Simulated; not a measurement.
# NbTe4Mo: a trial structure relaxed, part 2 of 4

The task: take a trial cell of NbTe4Mo to zero force and stress.

DFT PBE, scalar-relativistic, plane waves, PAW. The steps go on from the part before.

## (3) Coarse relaxation

File input.yaml:

```yaml
crystal:
  lattice:
    - [2.72461948, 0.0, 0.0]
    - [-1.36230974, 2.35958969, 0.0]
    - [0.0, 0.0, 26.82205957]
  atoms:
    - { symbol: Nb, position: [0.0, 0.0, 0.5] }
    - { symbol: Te, position: [0.33333333, 0.66666667, 0.44892773] }
    - { symbol: Te, position: [0.33333333, 0.66666667, 0.94892773] }
    - { symbol: Te, position: [0.33333333, 0.66666667, 0.05107227] }
    - { symbol: Te, position: [0.33333333, 0.66666667, 0.55107227] }
    - { symbol: Mo, position: [0.0, 0.0, 0.0] }
basis:
  ecutwfc: 420
kpoints:
  mp_grid: { grid: [6, 6, 1] }
hamiltonian:
  xc: pbe
scf:
  occupations: { method: gaussian, width: 0.1 }
  lower_state_search: "off"
output:
  forces: true
  stress: true
  eigenvalues: true
relax:
  adjacent_minimum: "off"
  f_tol: 0.04
  max_steps: 70
  cell: { stress_tol: 0.4 }
```

Launch:

```bash
$ dft run input.yaml --threads 1 --pin off --max-ram 2560MiB --backend cpu --events-out ev --progress --plain --runs-dir out
```

The program printed:

```text
Warning: RAYON_NUM_THREADS=1 ignored (pool sized by the plan → 1); use --threads N
Engine: dft, aarch64-unknown-linux-gnu
Pseudopotentials: kind: paw
Pseudopotential: Nb, paw, valence charge 13, recommended cutoff 420 eV (normal), Nb.paw
Pseudopotential: Te, paw, valence charge 16, recommended cutoff 420 eV (normal), Te.paw
Pseudopotential: Mo, paw, valence charge 14, recommended cutoff 420 eV (normal), Mo.paw
Functional definition: PBE
  parameter kappa = 0.804
  parameter beta = 0.06672455060314922
  exchange = pbe_x(kappa = kappa, mu = beta*pi^2/3)
  correlation = pbe_c(beta = beta)
Crystal: 6 atoms, lattice volume = 172.439 Å³
Basis set: ecut = 420 eV, 3419 PW (Γ), exchange–correlation on 40×40×360 points (8 copies of the dense FFT grid, shifted against one another)
Bands: 55, of which v1, the nominal top of the filled ones, is band 46 counted from 1 (45 counted from 0)
Symmetry: 12 space group operations
Space group: P-6m2 (ITA 187), of the structure as read, at distance tolerance 5.6e-5 Å
k-points: 7 of 36 (time reversal used)
Non-local potential: Nb, projectors of the file, l = 0: 3, l = 1: 2, l = 2: 2, l = 3: 1
Non-local potential: Te, projectors of the file, l = 0: 2, l = 1: 2, l = 2: 2, l = 3: 2
Non-local potential: Mo, projectors of the file, l = 0: 3, l = 1: 2, l = 2: 2, l = 3: 1
PAW form: soft (Blöchl's): semilocal exchange-correlation on the pseudo side does not see the compensation charge
PAW one-centre angular grid: Nb, 590 points (default); XC on 64 Gauss nodes
PAW one-centre angular grid: Te, 590 points (default); XC on 64 Gauss nodes
PAW one-centre angular grid: Mo, 590 points (default); XC on 64 Gauss nodes
Initial density: superposition of atomic densities (neutral atoms: chi_scale 0, normalization atom), corrected by the library's trained network
Initial wavefunctions: pseudopotential atomic-orbital guess
Functional: x = pbe(κ = 0.804, μ = 0.2195149727645171), c = pbe(β = 0.06672455060314922)
SCF iter   1: F=—  HF=-37381.377758 eV  |F-HF|=—  |Δ(HF+E_count)|=         —  Δρ=9.14e-2  dr2=8.33e2  ethr=1.77e-3  ⟨swp⟩=15.6  Hψ=2541  notcnv=0  defer=2
preconditioner: auto → LDOS  [insulator: Δε(μ)=0.100 eV  Ē_g=10.924 eV  σ=0.100 eV  W_gap=0.50  n_scr=20 (ndim 8)  ℏωp=16.7 eV  f_vac=0.516  D(μ)=6.41/eV (n_scr^D=22)  ε∞_Penn≈3.3  β→1.0]
SCF iter   2: F=—  HF=-37380.088246 eV  |F-HF|=—  |Δ(HF+E_count)|=    1.29e0  Δρ=1.04e-1  dr2=4.65e1  ethr=1.77e-3  ⟨swp⟩=8.1  Hψ=1540  notcnv=0  defer=22
SCF iter   3: F=—  HF=-37373.029068 eV  |F-HF|=—  |Δ(HF+E_count)|=    7.06e0  Δρ=5.06e-2  dr2=1.34e1  ethr=1.77e-3  ⟨swp⟩=5.1  Hψ=1048  notcnv=0  defer=25
SCF iter   4: F=—  HF=-37370.866509 eV  |F-HF|=—  |Δ(HF+E_count)|=    2.16e0  Δρ=1.71e-2  dr2=2.01e0  ethr=1.77e-3  ⟨swp⟩=5.1  Hψ=1059  notcnv=0  defer=24
SCF iter   5: F=—  HF=-37370.648083 eV  |F-HF|=—  |Δ(HF+E_count)|=   2.18e-1  Δρ=1.19e-2  dr2=6.84e0  ethr=1.77e-3  ⟨swp⟩=4.6  Hψ=839  notcnv=0  defer=27  recentre
SCF iter   6: F=—  HF=-37370.470112 eV  |F-HF|=—  |Δ(HF+E_count)|=   1.78e-1  Δρ=2.51e-3  dr2=2.17e-1  ethr=1.77e-3  ⟨swp⟩=3.9  Hψ=576  notcnv=0  defer=24
SCF iter   7: F=—  HF=-37370.468635 eV  |F-HF|=—  |Δ(HF+E_count)|=   1.48e-3  Δρ=1.12e-3  dr2=1.92e-2  ethr=2.39e-4  ⟨swp⟩=2.0  Hψ=521  notcnv=0  defer=24
SCF iter   8: F=—  HF=-37370.468540 eV  |F-HF|=—  |Δ(HF+E_count)|=   9.47e-5  Δρ=4.50e-4  dr2=1.95e-3  ethr=2.11e-5  ⟨swp⟩=2.0  Hψ=478  notcnv=0  defer=24
SCF iter   9: F=—  HF=-37370.468478 eV  |F-HF|=—  |Δ(HF+E_count)|=   6.25e-5  Δρ=2.16e-4  dr2=5.50e-4  ethr=2.14e-6  ⟨swp⟩=3.0  Hψ=584  notcnv=0  defer=24
SCF iter  10: F=—  HF=-37370.468419 eV  |F-HF|=—  |Δ(HF+E_count)|=   5.87e-5  Δρ=8.39e-5  dr2=1.09e-4  ethr=6.05e-7  ⟨swp⟩=2.4  Hψ=459  notcnv=0  defer=24
SCF iter  11: F=—  HF=-37370.468421 eV  |F-HF|=—  |Δ(HF+E_count)|=   1.83e-6  Δρ=4.75e-5  dr2=1.27e-4  ethr=1.20e-7  ⟨swp⟩=2.3  Hψ=499  notcnv=0  defer=24
SCF iter  12: F=—  HF=-37370.468423 eV  |F-HF|=—  |Δ(HF+E_count)|=   1.82e-6  Δρ=1.93e-5  dr2=2.00e-5  ethr=1.20e-7  ⟨swp⟩=1.1  Hψ=363  notcnv=0  defer=24
SCF iter  13: F=—  HF=-37370.468419 eV  |F-HF|=—  |Δ(HF+E_count)|=   3.40e-6  Δρ=6.69e-6  dr2=1.18e-6  ethr=2.19e-8  ⟨swp⟩=1.7  Hψ=436  notcnv=0  defer=24
iter 14 did not close the SCF: its close was put off until two iterations running show no level that it waits for move by more than its bar (scf_convergence_deferred on its scf_iter line)
SCF iter  14: F=-37370.468419 eV  HF=-37370.468419 eV  |F-HF|=7.35e-10  |Δ(HF+E_count)|=   1.95e-8  Δρ=1.91e-6  dr2=1.45e-8  ethr=1.10e-10  ⟨swp⟩=19.6  Hψ=2809  notcnv=0
iter 15 did not close the SCF: its close was put off until two iterations running show no level that it waits for move by more than its bar (scf_convergence_deferred on its scf_iter line)
SCF iter  15: F=-37370.468419 eV  HF=-37370.468419 eV  |F-HF|=1.96e-10  |Δ(HF+E_count)|=   1.18e-8  Δρ=8.25e-7  dr2=3.15e-9  ethr=1.59e-11  ⟨swp⟩=6.1  Hψ=1691  notcnv=0
SCF iter  16: F=-37370.468419 eV  HF=-37370.468419 eV  |F-HF|=9.02e-10  |Δ(HF+E_count)|=   3.77e-9  Δρ=2.15e-7  dr2=1.03e-10  ethr=3.46e-12  ⟨swp⟩=5.3  Hψ=1410  notcnv=0
SCF 1 converged in 16 iterations: F = -37370.468419 eV  dr2 = 1.03e-10
relax step   1: F+E_penalty+E_count = -37370.46841946 eV  Δ(F+E_penalty+E_count) = +0.000e0 eV  max|allowed force component| = 3.528e1 eV/Å  Δτ_max = 0.0000 Å  P = +171.176 GPa  Ω = 172.439 Å³  (16 SCF iters, dr2 threshold 1.00e-7 eV, accepted)
[... from here on, the SCF cycles and remarks between the steps are left out ...]
relax step   2: F+E_penalty+E_count = -37404.69683782 eV  Δ(F+E_penalty+E_count) = -3.423e1 eV  max|allowed force component| = 1.763e1 eV/Å  Δτ_max = 0.1939 Å  P = +86.631 GPa  Ω = 191.230 Å³  energy of the carried Pulay correction = -9.577e-3 eV  (17 SCF iters, dr2 threshold 6.00e-7 eV, accepted)
relax step   3: F+E_penalty+E_count = -37419.87338621 eV  Δ(F+E_penalty+E_count) = -1.518e1 eV  max|allowed force component| = 7.182e0 eV/Å  Δτ_max = 0.1244 Å  P = +40.329 GPa  Ω = 217.814 Å³  energy of the carried Pulay correction = -2.156e-2 eV  (10 SCF iters, dr2 threshold 6.00e-7 eV, accepted)
relax step   4: F+E_penalty+E_count = -37425.68429182 eV  Δ(F+E_penalty+E_count) = -5.811e0 eV  max|allowed force component| = 3.138e0 eV/Å  Δτ_max = 0.0724 Å  P = +19.647 GPa  Ω = 241.854 Å³  energy of the carried Pulay correction = -3.110e-2 eV  (15 SCF iters, dr2 threshold 6.00e-7 eV, accepted)
relax step   5: F+E_penalty+E_count = -37428.18178360 eV  Δ(F+E_penalty+E_count) = -2.497e0 eV  max|allowed force component| = 1.220e0 eV/Å  Δτ_max = 0.0398 Å  P = +8.236 GPa  Ω = 265.102 Å³  energy of the carried Pulay correction = -3.935e-2 eV  (12 SCF iters, dr2 threshold 6.00e-7 eV, accepted)
relax step   6: F+E_penalty+E_count = -37429.01675154 eV  Δ(F+E_penalty+E_count) = -8.350e-1 eV  max|allowed force component| = 4.261e-1 eV/Å  Δτ_max = 0.0227 Å  P = +1.503 GPa  Ω = 284.076 Å³  energy of the carried Pulay correction = -4.548e-2 eV  (14 SCF iters, dr2 threshold 6.00e-7 eV, accepted)
relax step   7: F+E_penalty+E_count = -37429.12247809 eV  Δ(F+E_penalty+E_count) = -1.057e-1 eV  max|allowed force component| = 1.324e-1 eV/Å  Δτ_max = 0.0744 Å  P = -0.019 GPa  Ω = 279.944 Å³  energy of the carried Pulay correction = -4.419e-2 eV  (12 SCF iters, dr2 threshold 6.00e-7 eV, accepted)
relax step   8: F+E_penalty+E_count = -37429.18542084 eV  Δ(F+E_penalty+E_count) = -6.294e-2 eV  max|allowed force component| = 1.134e-1 eV/Å  Δτ_max = 0.0948 Å  P = +0.248 GPa  Ω = 267.049 Å³  energy of the carried Pulay correction = -4.000e-2 eV  (11 SCF iters, dr2 threshold 6.00e-7 eV, accepted)
relax step   9: F+E_penalty+E_count = -37429.23167955 eV  Δ(F+E_penalty+E_count) = -4.626e-2 eV  max|allowed force component| = 1.101e-1 eV/Å  Δτ_max = 0.1022 Å  P = +0.410 GPa  Ω = 254.379 Å³  energy of the carried Pulay correction = -3.565e-2 eV  (10 SCF iters, dr2 threshold 6.00e-7 eV, accepted)
relax step  10: F+E_penalty+E_count = -37429.26594986 eV  Δ(F+E_penalty+E_count) = -3.427e-2 eV  max|allowed force component| = 1.765e-1 eV/Å  Δτ_max = 0.1007 Å  P = +0.079 GPa  Ω = 243.884 Å³  energy of the carried Pulay correction = -3.185e-2 eV  (12 SCF iters, dr2 threshold 6.00e-7 eV, accepted)
relax step  11: F+E_penalty+E_count = -37429.30093623 eV  Δ(F+E_penalty+E_count) = -3.499e-2 eV  max|allowed force component| = 8.632e-2 eV/Å  Δτ_max = 0.1371 Å  P = +0.279 GPa  Ω = 229.645 Å³  energy of the carried Pulay correction = -2.639e-2 eV  (10 SCF iters, dr2 threshold 6.00e-7 eV, accepted)
relax step  12: F+E_penalty+E_count = -37429.32419904 eV  Δ(F+E_penalty+E_count) = -2.326e-2 eV  max|allowed force component| = 1.783e-1 eV/Å  Δτ_max = 0.1303 Å  P = +0.411 GPa  Ω = 217.489 Å³  energy of the carried Pulay correction = -2.142e-2 eV  (12 SCF iters, dr2 threshold 4.66e-7 eV, accepted)
relax step  13: F+E_penalty+E_count = -37429.03570137 eV  Δ(F+E_penalty+E_count) = +2.885e-1 eV  max|allowed force component| = 1.266e0 eV/Å  Δτ_max = 0.1904 Å  P = -5.399 GPa  Ω = 217.309 Å³  energy of the carried Pulay correction = -2.135e-2 eV  (10 SCF iters, dr2 threshold 6.00e-7 eV, rejected (line search))
relax step  14: F+E_penalty+E_count = -37429.33910723 eV  Δ(F+E_penalty+E_count) = -1.491e-2 eV  max|allowed force component| = 3.631e-2 eV/Å  Δτ_max = 0.0874 Å  P = -0.198 GPa  Ω = 211.487 Å³  energy of the carried Pulay correction = -1.886e-2 eV  (16 SCF iters, accepted)
relax step  15: F+E_penalty+E_count = -37429.35023105 eV  Δ(F+E_penalty+E_count) = -1.112e-2 eV  max|allowed force component| = 5.239e-2 eV/Å  Δτ_max = 0.0731 Å  P = +0.044 GPa  Ω = 205.185 Å³  energy of the carried Pulay correction = -1.608e-2 eV  (13 SCF iters, accepted)
relax step  16: F+E_penalty+E_count = -37429.36441975 eV  Δ(F+E_penalty+E_count) = -1.419e-2 eV  max|allowed force component| = 1.437e-1 eV/Å  Δτ_max = 0.1222 Å  P = +0.482 GPa  Ω = 195.314 Å³  energy of the carried Pulay correction = -1.153e-2 eV  (10 SCF iters, dr2 threshold 1.72e-7 eV, accepted)
relax step  17: F+E_penalty+E_count = -37429.37377511 eV  Δ(F+E_penalty+E_count) = -9.355e-3 eV  max|allowed force component| = 3.171e-1 eV/Å  Δτ_max = 0.1752 Å  P = +0.972 GPa  Ω = 182.908 Å³  energy of the carried Pulay correction = -5.460e-3 eV  (10 SCF iters, dr2 threshold 6.00e-7 eV, accepted)
relax step  18: F+E_penalty+E_count = -37429.38135597 eV  Δ(F+E_penalty+E_count) = -7.581e-3 eV  max|allowed force component| = 8.222e-2 eV/Å  Δτ_max = 0.0223 Å  P = +0.246 GPa  Ω = 185.670 Å³  energy of the carried Pulay correction = -6.848e-3 eV  (9 SCF iters, dr2 threshold 6.00e-7 eV, accepted)
relax step  19: F+E_penalty+E_count = -37429.38551319 eV  Δ(F+E_penalty+E_count) = -4.157e-3 eV  max|allowed force component| = 2.484e-2 eV/Å  Δτ_max = 0.0481 Å  P = +0.026 GPa  Ω = 183.069 Å³  energy of the carried Pulay correction = -5.542e-3 eV  (9 SCF iters, dr2 threshold 4.23e-7 eV, accepted)
relax step  20: F+E_penalty+E_count = -37429.39098902 eV  Δ(F+E_penalty+E_count) = -5.476e-3 eV  max|allowed force component| = 4.160e-2 eV/Å  Δτ_max = 0.1187 Å  P = +0.300 GPa  Ω = 175.651 Å³  energy of the carried Pulay correction = -1.710e-3 eV  (13 SCF iters, accepted)
relax step  21: F+E_penalty+E_count = -37429.39091720 eV  Δ(F+E_penalty+E_count) = +7.182e-5 eV  max|allowed force component| = 2.336e-3 eV/Å  Δτ_max = 0.0141 Å  P = +0.000 GPa  Ω = 176.928 Å³  energy of the carried Pulay correction = -2.381e-3 eV  (8 SCF iters, dr2 threshold 1.08e-7 eV, accepted)
relax step  22: F+E_penalty+E_count = -37429.83646964 eV  Δ(F+E_penalty+E_count) = -4.456e-1 eV  max|allowed force component| = 4.873e-3 eV/Å  Δτ_max = 0.0000 Å  P = +3.636 GPa  Ω = 176.928 Å³  stress off target by 5.39e0 GPa  SCF on the basis re-selected at this cell (its energy is not comparable with the rows above)  (10 SCF iters)
relax step  23: F+E_penalty+E_count = -37429.92376134 eV  Δ(F+E_penalty+E_count) = -8.729e-2 eV  max|allowed force component| = 5.704e-3 eV/Å  Δτ_max = 0.0466 Å  P = +3.147 GPa  Ω = 180.741 Å³  energy of the carried Pulay correction = -6.390e-4 eV  (8 SCF iters, dr2 threshold 6.00e-7 eV, accepted)
relax step  24: F+E_penalty+E_count = -37430.16032074 eV  Δ(F+E_penalty+E_count) = -2.366e-1 eV  max|allowed force component| = 9.908e-2 eV/Å  Δτ_max = 0.0332 Å  P = +1.059 GPa  Ω = 188.942 Å³  energy of the carried Pulay correction = -2.049e-3 eV  (8 SCF iters, dr2 threshold 6.00e-7 eV, accepted)
relax step  25: F+E_penalty+E_count = -37430.17515022 eV  Δ(F+E_penalty+E_count) = -1.483e-2 eV  max|allowed force component| = 5.165e-2 eV/Å  Δτ_max = 0.1308 Å  P = +0.028 GPa  Ω = 200.074 Å³  energy of the carried Pulay correction = -4.075e-3 eV  (9 SCF iters, dr2 threshold 6.00e-7 eV, accepted)
relax step  26: F+E_penalty+E_count = -37430.17573516 eV  Δ(F+E_penalty+E_count) = -5.849e-4 eV  max|allowed force component| = 1.639e-2 eV/Å  Δτ_max = 0.0209 Å  P = -0.021 GPa  Ω = 199.371 Å³  energy of the carried Pulay correction = -3.944e-3 eV  (7 SCF iters, dr2 threshold 1.67e-7 eV, accepted)
relax step  27: F+E_penalty+E_count = -37430.17888271 eV  Δ(F+E_penalty+E_count) = -3.148e-3 eV  max|allowed force component| = 1.677e-2 eV/Å  Δτ_max = 0.0000 Å  P = -0.030 GPa  Ω = 199.371 Å³  stress off target by 3.16e-2 GPa  SCF on the basis re-selected at this cell (its energy is not comparable with the rows above)  (7 SCF iters)
basis re-selected at this cell: Δ(F+E_penalty+E_count) = -3.148e-3 eV, ΔP = -0.009 GPa vs the last step (what re-selecting the basis moved, of the pressure what is left beyond the Pulay correction that the steps carried, after the strain that the cell walked since its last selection, with what the two solves' SCF thresholds leave and, on support functions, any second-order correction that the steps lacked; it is no measure of the basis error at this ecutwfc). The dense FFT grid was sized anew with the basis: this SCF ran on 25×25×120 points, the steps before it on 24×24×120, so part of this shift can come from that change (see relax.cell in the input reference). This SCF's stress stands 3.16e-2 GPa from its target on what of the cell is left free (relax.cell.stress_tol is 4.00e-1 GPa) and its largest allowed force component is 1.68e-2 eV/Å (relax.f_tol is 4.00e-2 eV/Å): within both
SCF converged after 7 iterations
Free energy (F): -37430.178883 eV
Harris-Foulkes:  -37430.178883 eV  (|F-HF|=2.11e-10)
Internal energy: -37430.159347 eV  (E = F + TS)
E sigma→0 (E₀):  -37430.169115 eV
Entropy (-TS):   -0.019536 eV (-3.256 meV/atom)
Fermi energy:    8.138293 eV
--- Per-component energies (eV) ---
  E_band       = -1492.202843
  E_kinetic    = 1556.523577
  E_local      = -12271.008996  (includes V_loc(G=0)·N_el)
  E_nonlocal   = -976.569766
  E_hartree    = 6414.736044
  E_xc         = -855.280124
  E_vxc        = -857.335658  (∫ρ·V_xc dr)
  E_paw        = -24925.560518  (= ΣΔE_a)
  E_vpaw       = -1773.284492  (= ΣTr[D̂ρ^β])
  E_aug_tail   = -0.000736  (compensation charges beyond the density's cutoff)
  E_ewald      = -6372.998828
  E_smearing   = -0.019536  (= −TS)
  E_closure    = 0.000000  (closes the sum)
  Σ components = -37430.178883   (vs F -37430.178883, Δ=0.00e0)
--- Forces (eV/Å), atoms counted from 1 ---
  atom   1  Nb     0.00000000    -0.00000000     0.00000000
  atom   2  Te    -0.00000000     0.00000000     0.01676792
  atom   3  Te     0.00000000     0.00000000    -0.01312868
  atom   4  Te     0.00000000     0.00000000     0.01312868
  atom   5  Te    -0.00000000     0.00000000    -0.01676792
  atom   6  Mo     0.00000000    -0.00000000     0.00000000
  max |Σ_I F_I| component: 1.39e-17 eV/Å
--- Stress (GPa, compression-positive) ---
       -0.031615       0.000000       0.000000
        0.000000      -0.031615       0.000000
        0.000000       0.000000      -0.027971
  P = ⅓ Tr σ = -0.0304 GPa (-0.304 kbar)
--- Band table (eV; the first three rows and the last of 7) ---
  k-point 0: bands = ["-52.7191", "-46.7564", "-28.4620", "-28.4620", "-28.4511", "-28.4511", "-28.3961", "-28.3961", "-28.3852", "-28.3852", "-28.3712", "-28.3614", "-28.1361", "-28.1361", "-28.1340", "-28.1340", "-28.0826", "-28.0826", "-28.0792", "-28.0792", "-28.0657", "-28.0601", "-26.8301", "-26.7485", "-26.7485", "-22.8058", "-22.7898", "-22.7898", "-4.3518", "-3.9982", "-3.3811", "-3.1645", "3.2243", "3.5242", "6.2776", "6.2776", "6.2780", "6.7756", "6.9780", "6.9780", "7.0515", "7.0515", "7.6992", "7.8485", "7.8485", "8.2405", "10.8833", "10.8833", "11.1640", "11.1640", "11.2444", "11.2444", "11.4604", "11.4604", "12.5151"]
[... 3 lines left out ...]
--- Relaxed structure (25 steps of the walk, 24 accepted, 2 SCFs on fresh bases) ---
  F+E_penalty+E_count = -37430.17888271 eV   max|allowed force component| = 1.677e-2 eV/Å   (the final SCF, on the basis selected at the relaxed cell)
  cell:  # Å, volume = 199.3713 Å³
    - [3.618438618734799, 2.5548109139840496e-33, 0.0]
    - [-1.8092193093673996, 3.1336597658590106, 0.0]
    - [0.0, 0.0, 17.582865090607253]
  atoms:
    - { symbol: Nb, position: [3.700743442989868e-17, 3.28954968574308e-17, 0.49999999999999994] }
    - { symbol: Te, position: [0.3333333333333334, 0.6666666666666667, 0.39332067321942205] }
    - { symbol: Te, position: [0.3333333333333334, 0.6666666666666667, 0.8984890368873002] }
    - { symbol: Te, position: [0.3333333333333334, 0.6666666666666667, 0.10151096311269991] }
    - { symbol: Te, position: [0.3333333333333334, 0.6666666666666667, 0.6066793267805779] }
    - { symbol: Mo, position: [3.700743442989883e-17, 3.289549685743083e-17, -2.0480496633465227e-19] }
```

It took 4.1 min on 1 thread of Arm Neoverse V1, shared host; peak memory 0.48 GiB.

The steps of the relaxation:

| step | E - E(step 1) (eV/cell) | largest force component (eV/Å) | pressure (GPa) | volume (Å³) |
| --- | --- | --- | --- | --- |
| 1 | 0.0000 | 35.2836 | 171.18 | 172.44 |
| 2 | -34.2284 | 17.6304 | 86.63 | 191.23 |
| 3 | -49.4050 | 7.1821 | 40.33 | 217.81 |
| 4 | -55.2159 | 3.1381 | 19.65 | 241.85 |
| 5 | -57.7134 | 1.2203 | 8.24 | 265.10 |
| 6 | -58.5483 | 0.4261 | 1.50 | 284.08 |
| 7 | -58.6541 | 0.1324 | -0.02 | 279.94 |
| 8 | -58.7170 | 0.1134 | 0.25 | 267.05 |
| 9 | -58.7633 | 0.1101 | 0.41 | 254.38 |
| 10 | -58.7975 | 0.1765 | 0.08 | 243.88 |
| 11 | -58.8325 | 0.0863 | 0.28 | 229.65 |
| 12 | -58.8558 | 0.1783 | 0.41 | 217.49 |
| 13 | -58.5673 | 1.2664 | -5.40 | 217.31 |
| 14 | -58.8707 | 0.0363 | -0.20 | 211.49 |
| 15 | -58.8818 | 0.0524 | 0.04 | 205.18 |
| 16 | -58.8960 | 0.1437 | 0.48 | 195.31 |
| 17 | -58.9054 | 0.3171 | 0.97 | 182.91 |
| 18 | -58.9129 | 0.0822 | 0.25 | 185.67 |
| 19 | -58.9171 | 0.0248 | 0.03 | 183.07 |
| 20 | -58.9226 | 0.0416 | 0.30 | 175.65 |
| 21 | -58.9225 | 0.0023 | 0.00 | 176.93 |
| 22 | -59.3681 | 0.0049 | 3.64 | 176.93 |
| 23 | -59.4553 | 0.0057 | 3.15 | 180.74 |
| 24 | -59.6919 | 0.0991 | 1.06 | 188.94 |
| 25 | -59.7067 | 0.0516 | 0.03 | 200.07 |
| 26 | -59.7073 | 0.0164 | -0.02 | 199.37 |
| 27 | -59.7105 | 0.0168 | -0.03 | 199.37 |

Step 1 is the start. Steps 22, 27 each repeat the geometry before them on a plane-wave basis chosen anew, so the energy can jump there without any move. Step 13 was tried and not accepted.

|  | before | after | change |
| --- | --- | --- | --- |
| a (Å) | 2.725 | 3.618 | +32.8 % |
| b (Å) | 2.725 | 3.618 | +32.8 % |
| c (Å) | 26.822 | 17.583 | -34.4 % |
| volume (Å³/atom) | 28.74 | 33.23 | +15.6 % |
| shortest distance (Å) | 2.086 | 2.748 | +31.7 % |
| space group (0.01 Å) | P-6m2 | P-6m2 | same |

The end holds layers, chains or molecules that no bond joins, and this functional has no dispersion term, so the space between them comes out too large.

The run keeps the 12 symmetry operations of the start, so it could not have lowered the symmetry.

## (4) Spin check on a coarse mesh

File input.yaml:

```yaml
crystal:
  lattice:
    - [3.6184386187, 0.0, 0.0]
    - [-1.8092193094, 3.1336597659, 0.0]
    - [0.0, 0.0, 17.5828650906]
  atoms:
    - { symbol: Nb, position: [0.0, 0.0, 0.5], spin: 1.0 }
    - { symbol: Te, position: [0.3333333333, 0.6666666667, 0.3933206732] }
    - { symbol: Te, position: [0.3333333333, 0.6666666667, 0.8984890369] }
    - { symbol: Te, position: [0.3333333333, 0.6666666667, 0.1015109631] }
    - { symbol: Te, position: [0.3333333333, 0.6666666667, 0.6066793268] }
    - { symbol: Mo, position: [0.0, 0.0, 0.0], spin: 1.0 }
basis:
  ecutwfc: 420
kpoints:
  mp_grid: { grid: [6, 6, 1] }
hamiltonian:
  xc: pbe
scf:
  occupations: { method: gaussian, width: 0.1 }
  lower_state_search: "off"
output:
  forces: true
  stress: true
  eigenvalues: true
  populations: true
magnetization:
  spin_polarized: true
```

Launch:

```bash
$ dft run input.yaml --threads 1 --pin off --max-ram 2560MiB --backend cpu --events-out ev --progress --plain --runs-dir out
```

The program printed (excerpt; [...] marks lines left out):

```text
[...]
SCF converged after 29 iterations
an eigenvalue changed by more than its tolerance at an iteration that met the thresholds in force, so the SCF went on 1 time: the last check found none over its tolerance
Magnetization: 0.4707 μB (45.7353 up, 45.2647 down)
Absolute magnetization: 0.5095 μB (∫|ρ↑−ρ↓|, with the PAW one-centre terms)
[...]
        0.000000       0.010759       0.000000
        0.000000       0.000000       0.012646
  P = ⅓ Tr σ = 0.0114 GPa (0.114 kbar)
--- Band table (eV; the first three rows and the last of 14) ---
[...]
--- Löwdin populations: 6 sites ---
  site symbol       q [e]    m [muB]
     0     Nb     12.9370     0.4505
     1     Te     15.9430     0.0045
     2     Te     15.8952     0.0001
     3     Te     15.8952     0.0001
     4     Te     15.9430     0.0045
     5     Mo     14.0115     0.0023
  spilling = 0.004123 (of n_electrons = 91.000000)
```

It took 34 s on 1 thread of Arm Neoverse V1, shared host; peak memory 0.48 GiB.

Site by site:

```tsv
atom	moment in the atom's sphere (μB)	Löwdin electrons
Nb1	0.30	12.94
Te2	0.00	15.94
Te3	0.00	15.90
Te4	0.00	15.90
Te5	0.00	15.94
Mo6	0.00	14.01
```

The Löwdin counts miss 0.38 of the 91 electrons, which the atomic orbitals do not span, so they are no charges.

The same cell is solved with trial moments on Mo and Nb. The largest site moment that stays is 0.30 μB and the cell's total 0.47 μB. The workflow keeps spin only above 0.25 μB on a site, so spin is kept from here on.

[end of part 2 of 4]
